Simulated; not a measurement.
# SrNi2As2 (I4/mmm): from the first guess to the electronic structure, part 2 of 3

Aim: bring SrNi2As2 (I4/mmm) to zero pressure, then compute its bands, density of states and charges.

DFT r²SCAN, scalar-relativistic, plane waves, PAW (the target; the first runs use scalar-relativistic PBE). The steps go on from the part before.

**3. First run at r²SCAN**

input.yaml

```yaml
crystal:
  lattice:
    - [-2.0793550969, 2.0793550969, 5.3006702272]
    - [2.0793550969, -2.0793550969, 5.3006702272]
    - [2.0793550969, 2.0793550969, -5.3006702272]
  atoms:
    - { symbol: Sr, position: [0.0, 0.0, 0.0] }
    - { symbol: Ni, position: [0.25, 0.75, 0.5] }
    - { symbol: Ni, position: [0.75, 0.25, 0.5] }
    - { symbol: As, position: [0.6419752847, 0.6419752847, 0.0] }
    - { symbol: As, position: [0.3580247153, 0.3580247153, 0.0] }
basis:
  ecutwfc: 500
  ecutrho_ratio: 4
kpoints:
  mp_grid: { grid: [14, 14, 14] }
hamiltonian:
  xc: r2scan
scf:
  occupations: { method: gaussian, width: 0.05 }
output:
  forces: true
  stress: true
  eigenvalues: true
relax:
  f_tol: 0.02
  max_steps: 40
  cell: { stress_tol: 0.2, fix: [volume] }
```

On the command line:

```bash
> dft run input.yaml --threads 2 --pin off --max-ram 5120MiB --backend cpu --events-out ev --progress --plain --runs-dir out
```

Output:

```text
Warning: RAYON_NUM_THREADS=2 ignored (pool sized by the plan → 2); use --threads N
basis.fft_grid_basis auto: the FFT boxes are laid along the combinations [[1, 0, 1], [0, 1, 1], [0, 0, 1]] of the cell's own vectors, 4.159, 4.159 and 6.062 Å long. The dense box has 32×32×45 points. Along the cell's own vectors, as sized, it would have 45×45×45, 1.98 times as many. Of the 16 symmetry operations that the crystal satisfies within crystal.symmetry.tolerance (time reversal apart; of a slab, those that keep its plane) the dense box along the cell's own vectors carries 16, and the one as laid loses 12 of those. basis.fft_grid_basis: typed keeps the cell's own vectors: state it where this run's energies or levels are differenced outside the engine with another run's, or held beside a run that keeps those vectors.
Engine: dft, aarch64-unknown-linux-gnu
Pseudopotentials: kind: paw
Pseudopotential: Sr, paw, valence charge 10, recommended cutoff 500 eV (meta_gga), Sr.paw
Pseudopotential: Ni, paw, valence charge 18, recommended cutoff 500 eV (meta_gga), Ni.paw
Pseudopotential: As, paw, valence charge 15, recommended cutoff 500 eV (meta_gga), As.paw
Functional definition: r2SCAN
  parameter k0 = 0.174
  parameter k1 = 0.065
  parameter a1 = 4.9479
  exchange = r2scan_x(k0 = k0, k1 = k1, a1 = a1)
  correlation = r2scan_c
Crystal: 5 atoms, lattice volume = 91.674 Å³
Basis set: ecut = 500 eV, 2347 PW (Γ), FFT grids on a1+a3, a2+a3, a3, exchange–correlation on 128×128×180 points (64 copies of the dense FFT grid, shifted against one another)
Bands: 46, of which v1, the nominal top of the filled ones, is band 38 counted from 1 (37 counted from 0)
Symmetry: 16 space group operations
Space group: I4/mmm (ITA 139), of the structure as read, at distance tolerance 4.5e-5 Å
k-points: 244 of 2744
Non-local potential: Sr, projectors of the file, l = 0: 3, l = 1: 2, l = 2: 2
Non-local potential: Ni, projectors of the file, l = 0: 3, l = 1: 2, l = 2: 3, l = 3: 1
Non-local potential: As, projectors of the file, l = 0: 2, l = 1: 2, l = 2: 3, l = 3: 1
PAW form: soft (Blöchl's): semilocal exchange-correlation on the pseudo side does not see the compensation charge
PAW frozen core: Sr, regenerated for the run's functional (the file was generated under x = pbe(κ = 0.804, μ = 0.2195149727645171), c = pbe(β = 0.06672455060314922))
PAW frozen core: Ni, regenerated for the run's functional (the file was generated under x = pbe(κ = 0.804, μ = 0.2195149727645171), c = pbe(β = 0.06672455060314922))
PAW frozen core: As, regenerated for the run's functional (the file was generated under x = pbe(κ = 0.804, μ = 0.2195149727645171), c = pbe(β = 0.06672455060314922))
PAW one-centre angular grid: Sr, 302 points (default); XC on 160 Gauss nodes
PAW one-centre angular grid: Ni, 590 points (default); XC on 160 Gauss nodes
PAW one-centre angular grid: As, 590 points (default); XC on 160 Gauss nodes
Initial density: superposition of atomic densities (neutral atoms: chi_scale 0, normalization atom), corrected by the library's trained network
Initial wavefunctions: pseudopotential atomic-orbital guess
Functional: x = r2scan, c = r2scan; τ floored in thin density (d = 2e-4 eV/Å³)
SCF iter   1: F=—  HF=-24978.354218 eV  |F-HF|=—  |Δ(HF+E_count)|=         —  Δρ=2.78e-2  dr2=6.57e-1  dr2_τ=1.01e-1  ethr=1.77e-3  ⟨swp⟩=7.3  Hψ=47711  notcnv=0  defer=153
preconditioner: auto → Kerker (q_TF=auto, 2.644 Å⁻¹)  [metal: Δε(μ)=0.003 eV  Ē_g=9.896 eV  σ=0.050 eV  W_gap=0.04  n_scr=32 (ndim 8)  ℏωp=23.9 eV  f_vac=0.002  D(μ)=3.13/eV (n_scr^D=32)]
SCF iter   2: F=—  HF=-24978.553058 eV  |F-HF|=—  |Δ(HF+E_count)|=   1.99e-1  Δρ=2.84e-2  dr2=4.71e-1  dr2_τ=4.05e-3  ethr=8.64e-4  ⟨swp⟩=3.0  Hψ=18775  notcnv=0  defer=683
SCF iter   3: F=—  HF=-24978.490359 eV  |F-HF|=—  |Δ(HF+E_count)|=   6.27e-2  Δρ=6.97e-3  dr2=5.95e-2  dr2_τ=2.10e-4  ethr=6.20e-4  ⟨swp⟩=2.5  Hψ=14806  notcnv=0  defer=683
SCF iter   4: F=—  HF=-24978.481601 eV  |F-HF|=—  |Δ(HF+E_count)|=   8.76e-3  Δρ=2.25e-3  dr2=7.60e-3  dr2_τ=9.31e-5  ethr=7.83e-5  ⟨swp⟩=2.1  Hψ=14390  notcnv=0  defer=689
SCF iter   5: F=—  HF=-24978.480667 eV  |F-HF|=—  |Δ(HF+E_count)|=   9.33e-4  Δρ=1.64e-3  dr2=2.94e-3  dr2_τ=3.43e-5  ethr=1.00e-5  ⟨swp⟩=2.1  Hψ=15831  notcnv=0  defer=689
SCF iter   6: F=—  HF=-24978.480134 eV  |F-HF|=—  |Δ(HF+E_count)|=   5.33e-4  Δρ=7.86e-4  dr2=4.99e-4  dr2_τ=3.46e-6  ethr=3.87e-6  ⟨swp⟩=2.0  Hψ=15642  notcnv=0  defer=689
SCF iter   7: F=—  HF=-24978.480144 eV  |F-HF|=—  |Δ(HF+E_count)|=   9.40e-6  Δρ=3.32e-4  dr2=8.45e-5  dr2_τ=3.92e-7  ethr=6.56e-7  ⟨swp⟩=1.5  Hψ=11666  notcnv=0  defer=689
SCF iter   8: F=—  HF=-24978.480131 eV  |F-HF|=—  |Δ(HF+E_count)|=   1.29e-5  Δρ=1.40e-4  dr2=1.11e-5  dr2_τ=3.52e-8  ethr=1.11e-7  ⟨swp⟩=2.6  Hψ=19170  notcnv=0  defer=689
SCF iter   9: F=—  HF=-24978.480131 eV  |F-HF|=—  |Δ(HF+E_count)|=   2.76e-7  Δρ=5.62e-5  dr2=1.80e-6  dr2_τ=1.42e-8  ethr=1.47e-8  ⟨swp⟩=2.1  Hψ=15286  notcnv=0  defer=689
SCF iter  10: F=—  HF=-24978.480131 eV  |F-HF|=—  |Δ(HF+E_count)|=   2.83e-8  Δρ=1.08e-5  dr2=1.78e-7  dr2_τ=6.25e-10  ethr=2.37e-9  ⟨swp⟩=2.0  Hψ=14824  notcnv=0  defer=689
SCF iter  11: F=-24978.480131 eV  HF=-24978.480131 eV  |F-HF|=3.71e-8  |Δ(HF+E_count)|=   9.04e-9  Δρ=7.72e-6  dr2=3.54e-8  dr2_τ=1.83e-10  ethr=1.32e-10  ⟨swp⟩=11.3  Hψ=51251  notcnv=0
SCF 1 converged in 11 iterations: F = -24978.480131 eV  dr2 = 3.54e-8
relax step   1: F+E_penalty+E_count = -24978.48013102 eV  Δ(F+E_penalty+E_count) = +0.000e0 eV  max|allowed force component| = 2.797e-1 eV/Å  Δτ_max = 0.0000 Å  P = -2.422 GPa  Ω = 91.674 Å³  fix = [volume]  reactions: volume -2.422 GPa  (11 SCF iters, dr2 threshold 1.00e-7 eV, accepted)
Basis set: ecut = 500 eV, 2339 PW (Γ), FFT grids on a1+a3, a2+a3, a3, exchange–correlation on 128×128×180 points (64 copies of the dense FFT grid, shifted against one another)
Initial density: handed on by an earlier stage of this run
Initial wavefunctions: those handed on with the density
iter 1 solved again at ethr=1.71e-5 eV; its pass at ethr=3.10e-3 eV (dr2=1.30e-2 eV) is discarded
SCF iter   1: F=—  HF=-24978.489409 eV  |F-HF|=—  |Δ(HF+E_count)|=         —  Δρ=3.86e-3  dr2=1.32e-2  dr2_τ=4.31e-3  ethr=1.71e-5  ⟨swp⟩=2.2  Hψ=58232  notcnv=0
preconditioner: auto → Kerker (q_TF=auto, 2.644 Å⁻¹)  [metal: Δε(μ)=0.004 eV  Ē_g=9.776 eV  σ=0.050 eV  W_gap=0.05  n_scr=32 (ndim 8)  ℏωp=23.9 eV  f_vac=0.005  D(μ)=3.63/eV (n_scr^D=32)]
SCF iter   2: F=—  HF=-24978.496131 eV  |F-HF|=—  |Δ(HF+E_count)|=   6.72e-3  Δρ=4.34e-3  dr2=1.07e-2  dr2_τ=6.42e-5  ethr=1.71e-5  ⟨swp⟩=2.0  Hψ=16584  notcnv=0
SCF iter   3: F=—  HF=-24978.494731 eV  |F-HF|=—  |Δ(HF+E_count)|=   1.40e-3  Δρ=9.11e-4  dr2=1.04e-3  dr2_τ=5.40e-6  ethr=1.40e-5  ⟨swp⟩=2.0  Hψ=14983  notcnv=0
SCF iter   4: F=—  HF=-24978.494606 eV  |F-HF|=—  |Δ(HF+E_count)|=   1.25e-4  Δρ=3.49e-4  dr2=1.37e-4  dr2_τ=1.33e-6  ethr=1.37e-6  ⟨swp⟩=2.0  Hψ=14313  notcnv=0
SCF iter   5: F=—  HF=-24978.494593 eV  |F-HF|=—  |Δ(HF+E_count)|=   1.28e-5  Δρ=2.36e-4  dr2=4.73e-5  dr2_τ=3.43e-7  ethr=1.80e-7  ⟨swp⟩=2.0  Hψ=15556  notcnv=0
SCF iter   6: F=—  HF=-24978.494588 eV  |F-HF|=—  |Δ(HF+E_count)|=   4.52e-6  Δρ=8.86e-5  dr2=6.65e-6  dr2_τ=4.73e-8  ethr=6.22e-8  ⟨swp⟩=2.1  Hψ=13817  notcnv=0
SCF iter   7: F=—  HF=-24978.494589 eV  |F-HF|=—  |Δ(HF+E_count)|=   8.38e-7  Δρ=7.97e-5  dr2=4.64e-6  dr2_τ=2.11e-8  ethr=8.76e-9  ⟨swp⟩=2.3  Hψ=18047  notcnv=0
SCF iter   8: F=-24978.494589 eV  HF=-24978.494589 eV  |F-HF|=3.95e-9  |Δ(HF+E_count)|=   4.70e-7  Δρ=1.31e-5  dr2=1.33e-7  dr2_τ=2.50e-9  ethr=6.58e-10  ⟨swp⟩=3.8  Hψ=52769  notcnv=0
SCF 2 converged in 8 iterations: F = -24978.494589 eV  dr2 = 1.33e-7
relax step   2: F+E_penalty+E_count = -24978.49458859 eV  Δ(F+E_penalty+E_count) = -1.446e-2 eV  max|allowed force component| = 1.471e-1 eV/Å  Δτ_max = 0.0188 Å  P = -1.715 GPa  Ω = 91.674 Å³  energy of the carried Pulay correction = -7.108e-18 eV  fix = [volume]  reactions: volume -1.715 GPa  (8 SCF iters, dr2 threshold 5.00e-7 eV, accepted)
iter 1 solved again at ethr=7.16e-5 eV; its pass at ethr=3.10e-3 eV (dr2=5.44e-2 eV) is discarded
SCF iter   1: F=—  HF=-24978.484707 eV  |F-HF|=—  |Δ(HF+E_count)|=         —  Δρ=7.52e-3  dr2=5.42e-2  dr2_τ=1.94e-2  ethr=7.16e-5  ⟨swp⟩=2.5  Hψ=61879  notcnv=0
preconditioner: auto → Kerker (q_TF=auto, 2.644 Å⁻¹)  [metal: Δε(μ)=0.005 eV  Ē_g=9.811 eV  σ=0.050 eV  W_gap=0.06  n_scr=32 (ndim 8)  ℏωp=23.9 eV  f_vac=0.005  D(μ)=2.90/eV (n_scr^D=24)]
SCF iter   2: F=—  HF=-24978.514316 eV  |F-HF|=—  |Δ(HF+E_count)|=   2.96e-2  Δρ=7.98e-3  dr2=3.53e-2  dr2_τ=2.22e-4  ethr=7.13e-5  ⟨swp⟩=3.0  Hψ=17868  notcnv=0
SCF iter   3: F=—  HF=-24978.509567 eV  |F-HF|=—  |Δ(HF+E_count)|=   4.75e-3  Δρ=1.92e-3  dr2=5.75e-3  dr2_τ=1.82e-5  ethr=4.64e-5  ⟨swp⟩=2.1  Hψ=15796  notcnv=0
SCF iter   4: F=—  HF=-24978.508863 eV  |F-HF|=—  |Δ(HF+E_count)|=   7.05e-4  Δρ=6.57e-4  dr2=6.61e-4  dr2_τ=5.26e-6  ethr=7.57e-6  ⟨swp⟩=1.9  Hψ=14321  notcnv=0  defer=7
SCF iter   5: F=—  HF=-24978.508811 eV  |F-HF|=—  |Δ(HF+E_count)|=   5.13e-5  Δρ=5.33e-4  dr2=2.37e-4  dr2_τ=2.05e-6  ethr=8.70e-7  ⟨swp⟩=2.0  Hψ=18058  notcnv=0  defer=7
SCF iter   6: F=—  HF=-24978.508795 eV  |F-HF|=—  |Δ(HF+E_count)|=   1.64e-5  Δρ=2.08e-4  dr2=4.31e-5  dr2_τ=2.68e-7  ethr=3.12e-7  ⟨swp⟩=2.0  Hψ=14134  notcnv=0  defer=7
SCF iter   7: F=—  HF=-24978.508797 eV  |F-HF|=—  |Δ(HF+E_count)|=   1.59e-6  Δρ=1.73e-4  dr2=2.39e-5  dr2_τ=9.69e-8  ethr=5.67e-8  ⟨swp⟩=2.6  Hψ=19202  notcnv=0  defer=8
SCF iter   8: F=—  HF=-24978.508795 eV  |F-HF|=—  |Δ(HF+E_count)|=   1.97e-6  Δρ=3.18e-5  dr2=7.52e-7  dr2_τ=1.74e-8  ethr=3.14e-8  ⟨swp⟩=2.9  Hψ=18178  notcnv=0  defer=8
SCF iter   9: F=-24978.508795 eV  HF=-24978.508795 eV  |F-HF|=2.78e-8  |Δ(HF+E_count)|=   1.12e-7  Δρ=8.19e-6  dr2=9.61e-8  dr2_τ=1.17e-9  ethr=6.58e-10  ⟨swp⟩=8.3  Hψ=51051  notcnv=0
SCF 3 converged in 9 iterations: F = -24978.508795 eV  dr2 = 9.61e-8
relax step   3: F+E_penalty+E_count = -24978.50879480 eV  Δ(F+E_penalty+E_count) = -1.421e-2 eV  max|allowed force component| = 6.012e-2 eV/Å  Δτ_max = 0.0278 Å  P = -0.372 GPa  Ω = 91.674 Å³  energy of the carried Pulay correction = +4.265e-17 eV  fix = [volume]  reactions: volume -0.372 GPa  (9 SCF iters, dr2 threshold 5.00e-7 eV, accepted)
[... 13 lines left out ...]
relax step   4: F+E_penalty+E_count = -24978.51021385 eV  Δ(F+E_penalty+E_count) = -1.419e-3 eV  max|allowed force component| = 3.227e-2 eV/Å  Δτ_max = 0.0092 Å  P = -0.496 GPa  Ω = 91.674 Å³  energy of the carried Pulay correction = +1.990e-16 eV  fix = [volume]  reactions: volume -0.496 GPa  (8 SCF iters, dr2 threshold 3.17e-7 eV, accepted)
[... 12 lines left out ...]
relax step   5: F+E_penalty+E_count = -24978.51027493 eV  Δ(F+E_penalty+E_count) = -6.108e-5 eV  max|allowed force component| = 2.505e-2 eV/Å  Δτ_max = 0.0056 Å  P = -0.232 GPa  Ω = 91.674 Å³  energy of the carried Pulay correction = +3.981e-16 eV  fix = [volume]  reactions: volume -0.232 GPa  (8 SCF iters, dr2 threshold 6.51e-8 eV, accepted)
[... 11 lines left out ...]
relax step   6: F+E_penalty+E_count = -24978.51041523 eV  Δ(F+E_penalty+E_count) = -1.403e-4 eV  max|allowed force component| = 1.895e-4 eV/Å  Δτ_max = 0.0024 Å  P = -0.342 GPa  Ω = 91.674 Å³  energy of the carried Pulay correction = +2.701e-16 eV  fix = [volume]  reactions: volume -0.342 GPa  (8 SCF iters, dr2 threshold 3.92e-8 eV, accepted)
Basis set: ecut = 500 eV, 2365 PW (Γ), FFT grids on a1+a3, a2+a3, a3, exchange–correlation on 120×120×192 points (64 copies of the dense FFT grid, shifted against one another)
Initial wavefunctions: pseudopotential atomic-orbital guess (no wavefunctions were taken with the density)
iter 1 solved again at ethr=6.17e-6 eV; its pass at ethr=3.10e-3 eV (dr2=4.69e-3 eV) is discarded
SCF iter   1: F=—  HF=-24978.510615 eV  |F-HF|=—  |Δ(HF+E_count)|=         —  Δρ=1.12e-4  dr2=9.26e-7  dr2_τ=5.17e-6  ethr=6.17e-6  ⟨swp⟩=2.8  Hψ=72487  notcnv=0
eigensolver tolerance schedule: the retry pair's looser diagonalisation over-reported the residual by 5061.60 of it (diagonalisation noise at an unbounded share of the residual, at the tolerance the schedule requests for it); recorded, not acted on — ethr = c·dr2/N_el stays at c = 1.0e-1
preconditioner: auto → Kerker (q_TF=auto, 2.644 Å⁻¹)  [metal: Δε(μ)=0.003 eV  Ē_g=9.836 eV  σ=0.050 eV  W_gap=0.03  n_scr=32 (ndim 8)  ℏωp=23.9 eV  f_vac=0.006  D(μ)=2.71/eV (n_scr^D=24)]
SCF iter   2: F=—  HF=-24978.510667 eV  |F-HF|=—  |Δ(HF+E_count)|=   5.16e-5  Δρ=5.72e-5  dr2=2.41e-7  dr2_τ=7.26e-7  ethr=1.22e-9  ⟨swp⟩=3.9  Hψ=31265  notcnv=0
SCF iter   3: F=—  HF=-24978.510681 eV  |F-HF|=—  |Δ(HF+E_count)|=   1.47e-5  Δρ=1.03e-5  dr2=4.81e-8  dr2_τ=2.78e-8  ethr=3.17e-10  ⟨swp⟩=2.0  Hψ=19075  notcnv=0
SCF iter   4: F=—  HF=-24978.510681 eV  |F-HF|=—  |Δ(HF+E_count)|=   7.81e-8  Δρ=9.01e-6  dr2=4.88e-8  dr2_τ=3.72e-9  ethr=6.33e-11  ⟨swp⟩=2.0  Hψ=19520  notcnv=0
SCF iter   5: F=—  HF=-24978.510681 eV  |F-HF|=—  |Δ(HF+E_count)|=   8.70e-9  Δρ=2.32e-6  dr2=1.88e-9  dr2_τ=4.68e-10  ethr=6.33e-11  ⟨swp⟩=2.0  Hψ=12784  notcnv=0
SCF iter   6: F=-24978.510681 eV  HF=-24978.510681 eV  |F-HF|=1.27e-10  |Δ(HF+E_count)|=   4.88e-9  Δρ=8.57e-7  dr2=3.95e-10  dr2_τ=4.80e-11  ethr=1.05e-12  ⟨swp⟩=5.4  Hψ=43085  notcnv=0
SCF 7 converged in 6 iterations: F = -24978.510681 eV  dr2 = 3.95e-10
relax step   7: F+E_penalty+E_count = -24978.51068136 eV  Δ(F+E_penalty+E_count) = -2.661e-4 eV  max|allowed force component| = 2.496e-4 eV/Å  Δτ_max = 0.0000 Å  P = -0.343 GPa  Ω = 91.674 Å³  fix = [volume]  reactions: volume -0.343 GPa  stress off target by 8.62e-4 GPa on what of the cell is left free  SCF on the basis re-selected at this cell (its energy is not comparable with the rows above)  (6 SCF iters)
basis re-selected at this cell: Δ(F+E_penalty+E_count) = -2.661e-4 eV, ΔP = -0.002 GPa vs the last step (what re-selecting the basis moved, of the pressure what is left beyond the Pulay correction that the steps carried, after the strain that the cell walked since its last selection, with what the two solves' SCF thresholds leave and, on support functions, any second-order correction that the steps lacked; it is no measure of the basis error at this ecutwfc). The dense FFT grid was sized anew with the basis: this SCF ran on 30×30×48 points, the steps before it on 32×32×45, so part of this shift can come from that change (see relax.cell in the input reference). This SCF's stress stands 8.62e-4 GPa from its target on what of the cell is left free (relax.cell.stress_tol is 2.00e-1 GPa) and its largest allowed force component is 2.50e-4 eV/Å (relax.f_tol is 2.00e-2 eV/Å): within both
SCF converged after 6 iterations
Free energy (F): -24978.510681 eV
Harris-Foulkes:  -24978.510681 eV  (|F-HF|=1.27e-10)
Internal energy: -24978.507293 eV  (E = F + TS)
E sigma→0 (E₀):  -24978.508987 eV
Entropy (-TS):   -0.003389 eV (-0.678 meV/atom)
Fermi energy:    12.643440 eV
--- Per-component energies (eV) ---
  E_band       = -1290.476506
  E_kinetic    = 1023.415983
  E_local      = -14387.757872  (includes V_loc(G=0)·N_el)
  E_nonlocal   = 154.000262
  E_hartree    = 6605.369826
  E_xc         = -470.634571
  E_vxc        = -581.997747  (∫ρ·V_xc dr)
  E_paw        = -9711.360394  (= ΣΔE_a)
  E_vpaw       = -744.566722  (= ΣTr[D̂ρ^β])
  E_aug_tail   = 0.000454  (compensation charges beyond the density's cutoff)
  E_vtau       = 35.690041  (kinetic-family band-sum trace: ∫τ·v_τ [+ j·A + Jᵃ·Aᵃ] dr)
  E_ewald      = -8187.879991
  E_core_change = -3.660989  (= ΣΔE_core)
  E_smearing   = -0.003389  (= −TS)
  E_closure    = -0.000000  (closes the sum)
  Σ components = -24978.510681   (vs F -24978.510681, Δ=0.00e0)
--- Forces (eV/Å), atoms counted from 1 ---
  atom   1  Sr     0.00000000    -0.00000000     0.00000000
  atom   2  Ni     0.00000000    -0.00000000     0.00000000
  atom   3  Ni     0.00000000    -0.00000000     0.00000000
  atom   4  As     0.00000000     0.00000000    -0.00024963
  atom   5  As     0.00000000    -0.00000000     0.00024963
  max |Σ_I F_I| component: 3.90e-18 eV/Å
--- Stress (GPa, compression-positive) ---
       -0.343005       0.000000       0.000000
        0.000000      -0.343005      -0.000000
       -0.000000       0.000000      -0.344299
  P = ⅓ Tr σ = -0.3434 GPa (-3.434 kbar)
--- Band table (eV; the first three rows and the last of 244) ---
  k-point 0: bands = ["-94.1997", "-94.1966", "-53.1668", "-53.1668", "-53.1452", "-53.1452", "-53.1177", "-53.1134", "-24.0909", "-23.8004", "-23.7956", "-23.7956", "-23.7953", "-23.7953", "-23.7924", "-23.7629", "-23.7615", "-23.7498", "-23.7468", "-5.5426", "-5.4783", "-5.4783", "-0.7755", "1.5887", "6.8285", "8.7867", "8.7867", "8.9693", "9.1254", "9.1254", "9.6453", "10.8271", "11.0971", "11.1554", "11.3689", "11.3689", "11.6323", "13.6780", "14.0651", "14.0651", "15.6249", "15.7973", "15.9194", "17.6901", "17.8578", "18.2828"]
  k-point 1: bands = ["-94.1996", "-94.1967", "-53.1669", "-53.1656", "-53.1464", "-53.1451", "-53.1176", "-53.1135", "-24.0901", "-23.8004", "-23.7956", "-23.7955", "-23.7954", "-23.7952", "-23.7924", "-23.7627", "-23.7615", "-23.7497", "-23.7469", "-5.5382", "-5.4936", "-5.4867", "-0.6973", "1.5712", "6.8989", "8.6507", "8.7965", "8.9289", "9.0009", "9.1582", "9.6884", "10.8120", "11.0939", "11.1139", "11.2204", "11.3199", "11.7486", "13.2340", "13.6774", "14.6598", "15.5612", "16.2160", "16.2988", "17.6447", "18.0348", "18.2634"]
  k-point 2: bands = ["-94.1994", "-94.1969", "-53.1673", "-53.1624", "-53.1498", "-53.1449", "-53.1173", "-53.1138", "-24.0878", "-23.8005", "-23.7957", "-23.7957", "-23.7956", "-23.7950", "-23.7922", "-23.7624", "-23.7613", "-23.7495", "-23.7472", "-5.5320", "-5.5264", "-5.5101", "-0.4785", "1.5277", "7.0546", "8.3546", "8.4358", "8.8248", "9.0915", "9.2350", "9.7836", "10.7771", "11.0085", "11.0442", "11.0648", "11.1910", "11.8499", "12.7705", "13.1171", "15.4294", "15.5411", "16.6588", "17.3108", "17.3127", "18.1989", "18.4357"]
  k-point 243: bands = ["-94.1997", "-94.1967", "-53.1668", "-53.1668", "-53.1452", "-53.1452", "-53.1177", "-53.1134", "-24.0908", "-23.8013", "-23.7980", "-23.7980", "-23.7929", "-23.7929", "-23.7913", "-23.7631", "-23.7612", "-23.7495", "-23.7471", "-5.5872", "-5.4788", "-5.4788", "-0.1502", "0.7025", "7.5448", "8.7789", "8.7789", "8.9635", "9.0666", "9.0666", "9.6522", "10.5926", "11.1580", "11.4845", "11.4845", "11.6322", "12.4966", "12.7828", "13.8520", "14.5245", "14.5245", "15.0116", "17.8074", "17.9014", "18.0940", "18.2173"]
--- Relaxed structure (6 steps of the walk, 6 accepted, 1 SCFs on fresh bases) ---
  F+E_penalty+E_count = -24978.51068136 eV   max|allowed force component| = 2.496e-4 eV/Å   (the final SCF, on the basis selected at the relaxed cell)
  cell:  # Å, volume = 91.6744 Å³
    - [-2.0395656331252696, 2.0395656331252696, 5.509506981803354]
    - [2.0395656331252696, -2.0395656331252696, 5.509506981803354]
    - [2.0395656331252696, 2.0395656331252696, -5.509506981803354]
  atoms:
    - { symbol: Sr, position: [2.372670749501677e-19, 2.372670749501685e-19, 8.3218973274759e-34] }
    - { symbol: Ni, position: [0.25000000000000006, 0.7499999999999999, 0.49999999999999994] }
    - { symbol: Ni, position: [0.7499999999999999, 0.25000000000000006, 0.49999999999999994] }
    - { symbol: As, position: [0.6457990854640867, 0.6457990854640867, 2.6694887971656594e-34] }
    - { symbol: As, position: [0.3542009145359133, 0.3542009145359133, 3.816326228830259e-34] }
```

It took 6.7 min on 2 threads of Arm Neoverse V2, shared host; peak memory 1.2 GiB.

Relaxation path:

```
step  energy from step 1 (meV/atom)  largest force component (eV/Å)  pressure (GPa)  volume (Å³/atom)
   1                            0.0                           0.280           -2.42            18.335
   2                           -2.9                           0.147           -1.72            18.335
   3                           -5.7                           0.060           -0.37            18.335
   4                           -6.0                           0.032           -0.50            18.335
   5                           -6.0                           0.025           -0.23            18.335
   6                           -6.1                           0.000           -0.34            18.335
   7                           -6.1                           0.000           -0.34            18.335
```

Step 1 is the start. Step 7 repeats the geometry before it on a plane-wave basis chosen anew for the final cell, which shifts the energy by -0.1 meV/atom. The run keeps the 16 symmetry operations that it found, so it can't reach a distortion that breaks them.

Result: volume 18.335 Å³/atom, pressure -0.34 GPa, metallic.

[end of part 2 of 3]
